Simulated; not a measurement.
# CH8NPSSi: single point in a Gaussian basis

A script is to give a single point in a Gaussian basis; the system is CH8NPSSi.

Computed with the Python package of the program. Level of theory: wB97/6-31G.

## 1. Starting point

Bond lengths: C1–S2 1.820 Å, S2–Si3 2.154 Å, Si3–N4 1.789 Å, Si3–P5 2.209 Å, C1–H6 1.109 Å, C1–H7 1.109 Å, C1–H8 1.110 Å, Si3–H9 1.471 Å, N4–H10 1.044 Å, N4–H11 1.044 Å, P5–H12 1.452 Å, P5–H13 1.453 Å. Angles (14 of 19 angles, heavy atoms first): C1–S2–Si3 94.7°, S2–Si3–N4 109.1°, S2–Si3–P5 109.8°, N4–Si3–P5 109.1°, S2–C1–H6 108.9°, S2–C1–H7 110.5°, S2–C1–H8 110.2°, S2–Si3–H9 110.1°, N4–Si3–H9 109.1°, P5–Si3–H9 109.5°, Si3–N4–H10 106.7°, Si3–N4–H11 106.7°, Si3–P5–H12 94.4°, Si3–P5–H13 93.6°.

Input file ch8npssi.xyz:

```xyz
13

C     2.13950   -0.28730   -0.38360
S     0.92730   -1.13190    0.67850
Si   -0.77500   -0.09120   -0.13400
N    -2.24200   -1.08430    0.11220
P    -1.03160    1.84550    0.89730
H     3.15340   -0.66800   -0.14420
H     2.11960    0.80670   -0.20100
H     1.92510   -0.49650   -1.45240
H    -0.58740    0.13960   -1.57440
H    -2.10410   -1.96420   -0.43320
H    -3.03180   -0.57110   -0.33910
H     0.36020    2.23230    0.75490
H    -0.85310    1.27040    2.21920
```

## 2. Script

The input, energy.py:

```python
from pathlib import Path

import dft as az

config = {
    "basis": "6-31G",
}

mol = az.Crystal.molecule_from_extxyz("ch8npssi.xyz")

setup = mol.calculation().basis(gaussian=config["basis"]).functional(az.LibraryFunctional("wB97")).orbitals()
outcome = setup.run(runs_dir="ch8npssi_runs")
summary = outcome.report

print("reference energy %16.6f eV" % summary["reference_energy_ev"])
print("total energy     %16.6f eV" % summary["free_energy_ev"])
print("occupied (up, down):", summary["n_occupied"], " virtual:", summary["n_virtual"], " frozen:", summary["n_frozen"])

state = summary["mean_field"]["state"]
print(f"mean field: {state['energy']['hartree']:.7f} Ha, <S^2> = {abs(state['spin_squared']):.4f}, stability: {state.get('stability', {}).get('kind')}")

lines = Path(summary["orbitals_path"]).read_text().splitlines()
field_of = lambda key: [line.split("=")[1].strip() for line in lines if line.startswith(key)]
orbitals = [(27.211386 * float(e), s, float(n)) for e, s, n in zip(field_of("Ene="), field_of("Spin="), field_of("Occup="))]
homo = max(e for e, _, n in orbitals if n > 0.5)
lumo = min(e for e, _, n in orbitals if n < 0.5)
for e, spin, n in sorted(orbitals):
    if homo - 6 < e < lumo + 5:
        print(f"{spin:6s} {e:10.3f} eV  occupation {n:.0f}")
```

## 3. The calls as engine input

The package turns the script's settings into the engine's input:

```yaml
crystal:
  periodic: [false, false, false]
  atoms:
    - { symbol: C, position_ang: [2.1395, -0.2873, -0.3836] }
    - { symbol: S, position_ang: [0.9273, -1.1319, 0.6785] }
    - { symbol: Si, position_ang: [-0.775, -0.0912, -0.134] }
    - { symbol: "N", position_ang: [-2.242, -1.0843, 0.1122] }
    - { symbol: P, position_ang: [-1.0316, 1.8455, 0.8973] }
    - { symbol: H, position_ang: [3.1534, -0.668, -0.1442] }
    - { symbol: H, position_ang: [2.1196, 0.8067, -0.201] }
    - { symbol: H, position_ang: [1.9251, -0.4965, -1.4524] }
    - { symbol: H, position_ang: [-0.5874, 0.1396, -1.5744] }
    - { symbol: H, position_ang: [-2.1041, -1.9642, -0.4332] }
    - { symbol: H, position_ang: [-3.0318, -0.5711, -0.3391] }
    - { symbol: H, position_ang: [0.3602, 2.2323, 0.7549] }
    - { symbol: H, position_ang: [-0.8531, 1.2704, 2.2192] }
basis:
  gaussian:
    orbitals: "6-31G"
hamiltonian:
  xc:
    name: wB97
output:
  orbitals: {}
```

## 4. Running it

The run is started by

```
> python energy.py
```

Log:

```text
reference energy    -30653.672794 eV
total energy        -30653.672794 eV
occupied (up, down): [33, 33]  virtual: [40, 40]  frozen: 0
mean field: -1126.5016974 Ha, <S^2> = 0.0000, stability: minimum
Alpha     -14.743 eV  occupation 2
Alpha     -13.592 eV  occupation 2
Alpha     -13.179 eV  occupation 2
Alpha     -12.496 eV  occupation 2
Alpha     -11.718 eV  occupation 2
Alpha     -10.398 eV  occupation 2
Alpha     -10.195 eV  occupation 2
Alpha      -9.232 eV  occupation 2
Alpha       2.205 eV  occupation 0
Alpha       2.764 eV  occupation 0
Alpha       3.294 eV  occupation 0
Alpha       3.460 eV  occupation 0
Alpha       3.927 eV  occupation 0
Alpha       4.342 eV  occupation 0
Alpha       5.829 eV  occupation 0
Alpha       5.947 eV  occupation 0
Alpha       6.400 eV  occupation 0
Alpha       6.928 eV  occupation 0
Alpha       6.994 eV  occupation 0
```

Wall time 6.6 s (1 thread of Intel Xeon 6975P-C (Granite Rapids), shared host); peak memory 0.27 GiB.

Lines on the test bed's own set-up are left out of the output.

## 5. What the engine kept of the run

The report of the run holds:

```
             item         value
SCF cycles in all            14
         orbitals            73
total energy (eV)  -30653.67279
```

## 6. Orbitals and fields

Orbitals, density, ELF and potential are computed afterwards from the orbital file.

Frontier orbitals at wB97/6-31G, with the share of their density that lies nearest to each atom:

```
orbital  energy (eV)                     lies on
   HOMO        -9.23            S2 53 %; P5 29 %
   LUMO         2.20  Si3 20 %; H9 15 %; S2 13 %
```

ELF in a plane through or near 5 of the atoms.

Values, 10 rows by 14 columns:
```
0.00 0.00 0.00 0.00 0.00 0.00 0.00 0.00 0.00 0.00 0.00 0.00 0.00 0.00
0.00 0.00 0.00 0.00 0.00 0.02 0.08 0.06 0.31 0.40 0.08 0.00 0.00 0.00
0.00 0.00 0.00 0.00 0.01 0.93 0.96 0.67 0.64 0.87 0.48 0.01 0.00 0.00
0.00 0.00 0.00 0.05 0.06 0.14 0.94 0.59 0.45 0.76 0.34 0.01 0.00 0.00
0.00 0.00 0.01 0.43 1.00 0.45 0.08 0.67 0.82 0.28 0.01 0.01 0.00 0.00
0.00 0.00 0.24 0.48 0.50 0.62 0.23 0.14 0.66 0.71 0.85 0.89 0.13 0.00
0.00 0.00 0.27 0.43 0.83 0.61 0.10 0.41 0.40 0.71 0.65 0.46 0.05 0.00
0.00 0.00 0.00 0.03 0.27 0.06 0.02 0.02 0.02 0.69 0.53 0.02 0.00 0.00
0.00 0.00 0.00 0.00 0.00 0.00 0.00 0.00 0.00 0.01 0.01 0.00 0.00 0.00
0.00 0.00 0.00 0.00 0.00 0.00 0.00 0.00 0.00 0.00 0.00 0.00 0.00 0.00
```
The map spans 11.4 Å across and 9.8 Å up, centred on the molecule. Atoms in the plane (x, y in Å): C1 (-2.1, -0.5), Si3 (0.8, -0.1), P5 (0.9, 2.1), H7 (-2.2, 0.5), H11 (3.0, -0.6).

log10 of the density (e/Å³) in the same plane.

Ten even steps from '0' (-4.0) to '9' (1.7):
```
0000000000000001111000000000
0000000000011222222210000000
0000000001123334443321000000
0000000012344455555432100000
0000000013455666665432100000
0000001123456668976543110000
0000012333456667976543110000
0000123455445566665432110000
0001234566545566665443221000
0002345677655668866555432000
0012345677655679966666542100
0012446677655666667776543100
0012345667655555566766542100
0001234455544444455654331000
0000123344333333345543220000
0000001222222222223332100000
0000000000011111112211000000
0000000000000000000000000000
0000000000000000000000000000
0000000000000000000000000000
```
The map spans 11.4 Å across and 9.8 Å up, centred on the molecule. Atoms in the plane (x, y in Å): C1 (-2.1, -0.5), Si3 (0.8, -0.1), P5 (0.9, 2.1), H7 (-2.2, 0.5), H11 (3.0, -0.6).

On the surface of density 0.002 e/bohr³ the electrostatic potential runs from -1.91 V near N4 to 1.78 V near H11.

## 7. Outcome

| quantity | value |
| --- | --- |
| total energy | -30653.6728 eV |
| HOMO-LUMO gap of the mean field (wB97/6-31G) | 11.44 eV |

What this shows: The run converged in 14 cycles with 73 orbitals. What to keep in mind:
- The geometry is a force-field or estimated start, not a minimum of this method, and the basis set is short of its limit.
- Alpha marks a spatial orbital of a restricted run, filled by both spins.
- Levels such as HOMO and LUMO are orbital energies: with these approximate functionals they aren't the ionisation energy and electron affinity, and their gap isn't the fundamental gap.
